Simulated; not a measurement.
# ZrTi3O8: the cell at several levels of theory, part 2 of 3

The system is ZrTi3O8 in the tetragonal host structure, a generated structure that needn't be the ground state.

Plane waves.

## (3) r2SCAN: cell and atoms

It starts from the cell of step 2.

File input.yaml:

```yaml
crystal:
  lattice:
    - [3.7992386981, 0.0, 0.0]
    - [0.0, 6.2227594145, 0.0]
    - [0.0, 0.0, 6.4264703526]
  atoms:
    - { symbol: Ti, position: [0.5, 0.2473644864, 0.5718867475] }
    - { symbol: Ti, position: [0.0, 0.0, -0.0789363783] }
    - { symbol: O, position: [0.5, 0.0, 0.4181833186] }
    - { symbol: O, position: [0.0, 0.2275557899, 0.0939749615] }
    - { symbol: O, position: [0.0, 0.2485587595, 0.6658477534] }
    - { symbol: O, position: [0.5, 0.0, 0.823078461] }
    - { symbol: Ti, position: [0.5, 0.7526355136, 0.5718867475] }
    - { symbol: Zr, position: [0.0, 0.5, -0.0643555591] }
    - { symbol: O, position: [0.5, 0.5, 0.4179208687] }
    - { symbol: O, position: [0.0, 0.7724442101, 0.0939749615] }
    - { symbol: O, position: [0.0, 0.7514412405, 0.6658477534] }
    - { symbol: O, position: [0.5, 0.5, 0.8206903643] }
kpoints:
  mp_grid: { grid: [6, 4, 4] }
hamiltonian:
  xc: r2scan
scf:
  occupations: { method: fermi_dirac, width: 0.02 }
relax:
  f_tol: 0.005
  cell: {}
```

Standard output:

```text
Engine: dft, x86_64-unknown-linux-gnu
Pseudopotentials: kind: paw
Pseudopotential: Ti, paw, valence charge 12, recommended cutoff 500 eV (meta_gga), Ti.paw
Pseudopotential: O, paw, valence charge 6, recommended cutoff 500 eV (meta_gga), O.paw
Pseudopotential: Zr, paw, valence charge 12, recommended cutoff 500 eV (meta_gga), Zr.paw
Functional definition: r2SCAN
  parameter k0 = 0.174
  parameter k1 = 0.065
  parameter a1 = 4.9479
  exchange = r2scan_x(k0 = k0, k1 = k1, a1 = a1)
  correlation = r2scan_c
Crystal: 12 atoms, lattice volume = 151.933 Å³
Basis set: ecut = 500 eV, 3869 PW (Γ), exchange–correlation on 120×192×192 points (64 copies of the dense FFT grid, shifted against one another)
Bands: 60, of which v1, the nominal top of the filled ones, is band 48 counted from 1 (47 counted from 0)
Symmetry: 4 space group operations
Space group: Pmm2 (ITA 25), of the structure as read, at distance tolerance 5.3e-5 Å
k-points: 36 of 96 (time reversal used)
Non-local potential: Ti, projectors of the file, l = 0: 3, l = 1: 2, l = 2: 3, l = 3: 1
Non-local potential: O, projectors of the file, l = 0: 2, l = 1: 2, l = 2: 1
Non-local potential: Zr, projectors of the file, l = 0: 3, l = 1: 2, l = 2: 2, l = 3: 2
PAW form: soft (Blöchl's): semilocal exchange-correlation on the pseudo side does not see the compensation charge
PAW frozen core: Ti, regenerated for the run's functional (the file was generated under x = pbe(κ = 0.804, μ = 0.2195149727645171), c = pbe(β = 0.06672455060314922))
PAW frozen core: O, regenerated for the run's functional (the file was generated under x = pbe(κ = 0.804, μ = 0.2195149727645171), c = pbe(β = 0.06672455060314922))
PAW frozen core: Zr, regenerated for the run's functional (the file was generated under x = pbe(κ = 0.804, μ = 0.2195149727645171), c = pbe(β = 0.06672455060314922))
PAW one-centre angular grid: Ti, 590 points (default); XC on 160 Gauss nodes
PAW one-centre angular grid: O, 302 points (default); XC on 160 Gauss nodes
PAW one-centre angular grid: Zr, 590 points (default); XC on 160 Gauss nodes
Initial density: superposition of atomic densities (neutral atoms: chi_scale 0, normalization atom), corrected by the library's trained network
Initial wavefunctions: pseudopotential atomic-orbital guess
Functional: x = r2scan, c = r2scan; τ floored in thin density (d = 2e-4 eV/Å³)
SCF iter   1: F=—  HF=-16275.718318 eV  |F-HF|=—  |Δ(HF+E_count)|=         —  Δρ=2.39e-2  dr2=1.12e0  dr2_τ=7.65e-1  ethr=1.77e-3  ⟨swp⟩=5.1  Hψ=8194  notcnv=0
preconditioner: auto → Resta (q_TF=auto, 2.527 Å⁻¹)  ε∞=4.9  [insulator: Δε(μ)=3.955 eV  Ē_g=12.693 eV  σ=0.020 eV  W_gap=1.00  n_scr=38 (ndim 8)  ℏωp=25.2 eV  f_vac=0.122  D(μ)=0.00/eV (n_scr^D=0)  ε∞_Penn≈4.9]
SCF iter   2: F=—  HF=-16275.811881 eV  |F-HF|=—  |Δ(HF+E_count)|=   9.36e-2  Δρ=1.46e-2  dr2=2.30e-1  dr2_τ=7.22e-2  ethr=1.17e-3  ⟨swp⟩=3.0  Hψ=4092  notcnv=0  defer=137
SCF iter   3: F=—  HF=-16275.781656 eV  |F-HF|=—  |Δ(HF+E_count)|=   3.02e-2  Δρ=4.17e-3  dr2=1.83e-2  dr2_τ=1.65e-3  ethr=2.39e-4  ⟨swp⟩=2.1  Hψ=3290  notcnv=0  defer=29
automatic band count: iteration 3 solves 57 bands in place of 60: the levels show a gap, and the empty bands left out lie too high to hold charge; the band table lists the bands solved (type scf.n_extra_bands for more)
SCF iter   4: F=—  HF=-16275.781496 eV  |F-HF|=—  |Δ(HF+E_count)|=   1.60e-4  Δρ=1.72e-3  dr2=3.52e-3  dr2_τ=6.29e-4  ethr=1.91e-5  ⟨swp⟩=2.0  Hψ=3558  notcnv=0  defer=29
SCF iter   5: F=—  HF=-16275.781589 eV  |F-HF|=—  |Δ(HF+E_count)|=   9.34e-5  Δρ=5.58e-4  dr2=4.10e-4  dr2_τ=6.29e-5  ethr=3.67e-6  ⟨swp⟩=2.0  Hψ=3326  notcnv=0  defer=29
SCF iter   6: F=—  HF=-16275.780619 eV  |F-HF|=—  |Δ(HF+E_count)|=   9.70e-4  Δρ=1.95e-4  dr2=6.20e-5  dr2_τ=7.52e-6  ethr=4.27e-7  ⟨swp⟩=2.0  Hψ=3207  notcnv=0  defer=29
SCF iter   7: F=—  HF=-16275.781261 eV  |F-HF|=—  |Δ(HF+E_count)|=   6.42e-4  Δρ=9.27e-5  dr2=1.50e-5  dr2_τ=1.42e-6  ethr=6.45e-8  ⟨swp⟩=2.0  Hψ=2981  notcnv=0  defer=29
SCF iter   8: F=—  HF=-16275.781263 eV  |F-HF|=—  |Δ(HF+E_count)|=   1.53e-6  Δρ=2.56e-5  dr2=1.03e-6  dr2_τ=9.42e-8  ethr=1.56e-8  ⟨swp⟩=2.0  Hψ=3074  notcnv=0  defer=29
SCF iter   9: F=—  HF=-16275.781263 eV  |F-HF|=—  |Δ(HF+E_count)|=   6.14e-7  Δρ=1.45e-5  dr2=2.94e-7  dr2_τ=4.37e-8  ethr=1.07e-9  ⟨swp⟩=2.0  Hψ=3172  notcnv=0  defer=29
SCF iter  10: F=-16275.781263 eV  HF=-16275.781263 eV  |F-HF|=4.44e-9  |Δ(HF+E_count)|=   1.43e-9  Δρ=3.56e-6  dr2=1.80e-8  dr2_τ=2.89e-9  ethr=1.04e-10  ⟨swp⟩=5.0  Hψ=6971  notcnv=0
SCF 1 converged in 10 iterations: F = -16275.781263 eV  dr2 = 1.80e-8
relax step   1: F+E_penalty+E_count = -16275.78126336 eV  Δ(F+E_penalty+E_count) = +0.000e0 eV  max|allowed force component| = 2.598e-1 eV/Å  Δτ_max = 0.0000 Å  P = -3.992 GPa  Ω = 151.933 Å³  (10 SCF iters, dr2 threshold 1.00e-7 eV, accepted)
[... from here on, the SCF cycles and remarks between the steps are left out ...]
relax step   2: F+E_penalty+E_count = -16275.89117724 eV  Δ(F+E_penalty+E_count) = -1.099e-1 eV  max|allowed force component| = 2.093e-1 eV/Å  Δτ_max = 0.1064 Å  P = -0.219 GPa  Ω = 142.581 Å³  energy of the carried Pulay correction = +6.144e-3 eV  (8 SCF iters, dr2 threshold 1.20e-6 eV, accepted)
relax step   3: F+E_penalty+E_count = -16275.93887147 eV  Δ(F+E_penalty+E_count) = -4.769e-2 eV  max|allowed force component| = 4.334e-1 eV/Å  Δτ_max = 0.1050 Å  P = +2.167 GPa  Ω = 135.488 Å³  energy of the carried Pulay correction = +1.107e-2 eV  (8 SCF iters, dr2 threshold 1.20e-6 eV, accepted)
relax step   4: F+E_penalty+E_count = -16275.96467723 eV  Δ(F+E_penalty+E_count) = -2.581e-2 eV  max|allowed force component| = 3.138e-1 eV/Å  Δτ_max = 0.0554 Å  P = +1.312 GPa  Ω = 134.002 Å³  energy of the carried Pulay correction = +1.213e-2 eV  (8 SCF iters, dr2 threshold 1.20e-6 eV, accepted)
relax step   5: F+E_penalty+E_count = -16275.98076613 eV  Δ(F+E_penalty+E_count) = -1.609e-2 eV  max|allowed force component| = 1.366e-1 eV/Å  Δτ_max = 0.0716 Å  P = -0.740 GPa  Ω = 133.436 Å³  energy of the carried Pulay correction = +1.254e-2 eV  (8 SCF iters, dr2 threshold 1.20e-6 eV, accepted)
relax step   6: F+E_penalty+E_count = -16275.98242013 eV  Δ(F+E_penalty+E_count) = -1.654e-3 eV  max|allowed force component| = 1.727e-1 eV/Å  Δτ_max = 0.1098 Å  P = +0.658 GPa  Ω = 128.984 Å³  energy of the carried Pulay correction = +1.581e-2 eV  (8 SCF iters, dr2 threshold 1.20e-6 eV, rejected (line search))
relax step   7: F+E_penalty+E_count = -16275.98945058 eV  Δ(F+E_penalty+E_count) = -8.684e-3 eV  max|allowed force component| = 8.960e-2 eV/Å  Δτ_max = 0.0343 Å  P = -0.319 GPa  Ω = 132.008 Å³  energy of the carried Pulay correction = +1.358e-2 eV  (13 SCF iters, accepted)
relax step   8: F+E_penalty+E_count = -16275.99185832 eV  Δ(F+E_penalty+E_count) = -2.408e-3 eV  max|allowed force component| = 6.047e-2 eV/Å  Δτ_max = 0.0167 Å  P = +0.107 GPa  Ω = 131.232 Å³  energy of the carried Pulay correction = +1.415e-2 eV  (7 SCF iters, dr2 threshold 1.20e-6 eV, accepted)
relax step   9: F+E_penalty+E_count = -16275.99209751 eV  Δ(F+E_penalty+E_count) = -2.392e-4 eV  max|allowed force component| = 7.341e-2 eV/Å  Δτ_max = 0.0101 Å  P = +0.050 GPa  Ω = 130.943 Å³  energy of the carried Pulay correction = +1.436e-2 eV  (7 SCF iters, dr2 threshold 2.29e-7 eV, accepted)
relax step  10: F+E_penalty+E_count = -16275.99231118 eV  Δ(F+E_penalty+E_count) = -2.137e-4 eV  max|allowed force component| = 1.378e-2 eV/Å  Δτ_max = 0.0056 Å  P = -0.046 GPa  Ω = 131.000 Å³  energy of the carried Pulay correction = +1.432e-2 eV  (5 SCF iters, dr2 threshold 3.37e-7 eV, accepted)
relax step  11: F+E_penalty+E_count = -16275.99232175 eV  Δ(F+E_penalty+E_count) = -1.058e-5 eV  max|allowed force component| = 3.431e-3 eV/Å  Δτ_max = 0.0013 Å  P = +0.004 GPa  Ω = 131.013 Å³  energy of the carried Pulay correction = +1.431e-2 eV  (5 SCF iters, dr2 threshold 2.79e-8 eV, accepted)
relax step  12: F+E_penalty+E_count = -16275.97709210 eV  Δ(F+E_penalty+E_count) = +1.523e-2 eV  max|allowed force component| = 4.094e-3 eV/Å  Δτ_max = 0.0000 Å  P = +0.025 GPa  Ω = 131.013 Å³  stress off target by 5.52e-2 GPa  SCF on the basis re-selected at this cell (its energy is not comparable with the rows above)  (8 SCF iters)
relax step  13: F+E_penalty+E_count = -16275.97713870 eV  Δ(F+E_penalty+E_count) = -4.659e-5 eV  max|allowed force component| = 3.271e-3 eV/Å  Δτ_max = 0.0016 Å  P = +0.006 GPa  Ω = 130.965 Å³  energy of the carried Pulay correction = +3.575e-5 eV  (7 SCF iters, dr2 threshold 7.62e-9 eV, accepted)
relax step  14: F+E_penalty+E_count = -16275.97710217 eV  Δ(F+E_penalty+E_count) = +3.653e-5 eV  max|allowed force component| = 3.266e-3 eV/Å  Δτ_max = 0.0000 Å  P = +0.006 GPa  Ω = 130.965 Å³  stress off target by 1.22e-2 GPa  SCF on the basis re-selected at this cell (its energy is not comparable with the rows above)  (4 SCF iters)
basis re-selected at this cell: Δ(F+E_penalty+E_count) = +3.653e-5 eV, ΔP = +0.000 GPa vs the last step (what re-selecting the basis moved, of the pressure what is left beyond the Pulay correction that the steps carried, after the strain that the cell walked since its last selection, with what the two solves' SCF thresholds leave and, on support functions, any second-order correction that the steps lacked; it is no measure of the basis error at this ecutwfc). This SCF's stress stands 1.22e-2 GPa from its target on what of the cell is left free (relax.cell.stress_tol is 5.00e-2 GPa) and its largest allowed force component is 3.27e-3 eV/Å (relax.f_tol is 5.00e-3 eV/Å): within both
SCF converged after 4 iterations
Free energy (F): -16275.977102 eV
Harris-Foulkes:  -16275.977102 eV  (|F-HF|=2.18e-11)
Internal energy: -16275.977102 eV  (E = F + TS)
E sigma→0 (E₀):  -16275.977102 eV
Fermi energy:    10.109495 eV
--- Per-component energies (eV) ---
  E_band       = -779.839620
  E_kinetic    = 2566.805372
  E_local      = -6070.346024  (includes V_loc(G=0)·N_el)
  E_nonlocal   = 460.542170
  E_hartree    = 2268.072656
  E_xc         = -1029.151109
  E_vxc        = -1465.891224  (∫ρ·V_xc dr)
  E_paw        = -7411.945805  (= ΣΔE_a)
  E_vpaw       = -901.995901  (= ΣTr[D̂ρ^β])
  E_aug_tail   = 0.008135  (compensation charges beyond the density's cutoff)
  E_vtau       = 94.892644  (kinetic-family band-sum trace: ∫τ·v_τ [+ j·A + Jᵃ·Aᵃ] dr)
  E_ewald      = -7058.781856
  E_core_change = -1.180640  (= ΣΔE_core)
  E_smearing   = -0.000000  (= −TS)
  E_closure    = 0.000000  (closes the sum)
  Σ components = -16275.977102   (vs F -16275.977102, Δ=0.00e0)
--- Forces (eV/Å), atoms counted from 1 ---
  atom   1  Ti    -0.00000000    -0.00326617     0.00172114
  atom   2  Ti     0.00000000     0.00000000    -0.00098258
  atom   3  O     -0.00000000    -0.00000000    -0.00017555
  atom   4  O      0.00000000     0.00016495    -0.00042678
  atom   5  O     -0.00000000     0.00022852     0.00000615
  atom   6  O     -0.00000000    -0.00000000    -0.00065629
  atom   7  Ti    -0.00000000     0.00326617     0.00172114
  atom   8  Zr    -0.00000000    -0.00000000     0.00260850
  atom   9  O     -0.00000000    -0.00000000    -0.00307796
  atom  10  O      0.00000000    -0.00016495    -0.00042678
  atom  11  O      0.00000000    -0.00022852     0.00000615
  atom  12  O      0.00000000     0.00000000    -0.00038324
  max |Σ_I F_I| component: 6.61e-5 eV/Å
--- Stress (GPa, compression-positive) ---
       -0.001131      -0.000000      -0.000000
       -0.000000       0.012181      -0.000000
       -0.000000      -0.000000       0.006265
  P = ⅓ Tr σ = 0.0058 GPa (0.058 kbar)
--- Band table (eV; the first three rows and the last of 36) ---
  k-point 0: bands = ["-50.0523", "-50.0316", "-49.4378", "-40.1303", "-25.4409", "-25.2978", "-25.2474", "-25.1762", "-25.1579", "-25.1027", "-24.7831", "-24.7014", "-24.5969", "-17.8404", "-17.6984", "-17.5066", "-10.1258", "-9.1794", "-9.1372", "-8.8365", "-8.6644", "-8.4768", "-8.1455", "-7.8463", "3.9274", "4.2187", "4.2842", "4.3039", "4.6500", "4.7182", "5.2890", "5.5367", "5.5559", "5.7703", "6.0601", "6.3760", "6.6229", "6.6359", "6.7171", "6.8562", "7.1794", "7.2123", "7.2550", "7.8688", "8.0694", "8.1126", "8.3063", "8.3453", "11.7133", "12.0825", "12.6938", "12.7075", "12.8937", "13.1102", "13.2321", "13.5497", "13.7488", "14.2053", "14.2779", "14.3639"]
[... 3 lines left out ...]
--- Relaxed structure (12 steps of the walk, 11 accepted, 2 SCFs on fresh bases) ---
  F+E_penalty+E_count = -16275.97710217 eV   max|allowed force component| = 3.266e-3 eV/Å   (the final SCF, on the basis selected at the relaxed cell)
  cell:  # Å, volume = 130.9647 Å³
    - [3.7033151883875015, -7.010565002904345e-33, -9.915419147965437e-17]
    - [-1.1482579232150938e-32, 6.335851394239992, -1.4739252070609395e-32]
    - [-1.6772083107036468e-16, -1.5221762588242426e-32, 5.5815964729793315]
  atoms:
    - { symbol: Ti, position: [0.49999999999999994, 0.24921291420659047, 0.5419116020443057] }
    - { symbol: Ti, position: [5.804274954853574e-18, 1.5245276857630896e-20, -0.05833147596936424] }
    - { symbol: O, position: [0.49999999999999994, 1.52452768576309e-20, 0.38413560894928944] }
    - { symbol: O, position: [1.3282098498635748e-17, 0.22236901733114048, 0.14112578471891438] }
    - { symbol: O, position: [-1.6089872161932875e-18, 0.25132593987502017, 0.6601359246705254] }
    - { symbol: O, position: [0.49999999999999994, 1.52452768576309e-20, 0.8305605404449916] }
    - { symbol: Ti, position: [0.49999999999999994, 0.7507870857934097, 0.5419116020443057] }
    - { symbol: Zr, position: [1.2192854889656323e-17, 0.5, -0.021071499318700265] }
    - { symbol: O, position: [0.49999999999999994, 0.5, 0.35590660593391976] }
    - { symbol: O, position: [1.3282098498635745e-17, 0.7776309826688594, 0.14112578471891438] }
    - { symbol: O, position: [-1.6089872161932875e-18, 0.7486740601249797, 0.6601359246705254] }
    - { symbol: O, position: [0.49999999999999994, 0.5, 0.8224535970923735] }
```

Wall time 39 s (1 × NVIDIA H100 80GB HBM3 with 2 threads of AMD EPYC 7R13 (Zen 3), shared host); peak host memory 1.1 GiB.

Ionic steps:

```csv
step,energy change (meV/atom),largest force (eV/Å),pressure (GPa),volume (Å³/atom)
1,0.0,0.2598,-3.99,12.661
2,-9.2,0.2093,-0.22,11.882
3,-13.1,0.4334,2.17,11.291
4,-15.3,0.3138,1.31,11.167
5,-16.6,0.1366,-0.74,11.120
6*,-16.8,0.1727,0.66,10.749
7,-17.3,0.0896,-0.32,11.001
8,-17.5,0.0605,0.11,10.936
9,-17.6,0.0734,0.05,10.912
10,-17.6,0.0138,-0.05,10.917
11,-17.6,0.0034,0.00,10.918
12,-16.3,0.0041,0.03,10.918
13,-16.3,0.0033,0.01,10.914
14,-16.3,0.0033,0.01,10.914
```

A star marks a trial step that the optimiser took back.

Step 12 solves the same cell on a plane-wave basis chosen anew, so the energy can jump there without a move.

The table lists every geometry solved, with passes on a fresh basis, whose energies don't compare exactly with the rows above.

Edges and angles are those of the input's own cell, so that the axes keep their names.

|  | before | after | change |
| --- | --- | --- | --- |
| a (Å) | 3.799 | 3.703 | -2.52 % |
| b (Å) | 6.223 | 6.336 | +1.82 % |
| c (Å) | 6.426 | 5.582 | -13.15 % |
| α (°) | 90.000 | 90.000 | +0.00 % |
| β (°) | 90.000 | 90.000 | +0.00 % |
| γ (°) | 90.000 | 90.000 | +0.00 % |
| volume (Å³/atom) | 12.661 | 10.914 | -13.80 % |
| shortest distance (Å) | 1.800 | 1.796 | -0.24 % |
| space group | Pmm2 | Pmm2 | same |

(Part 2 of 3 ends here.)
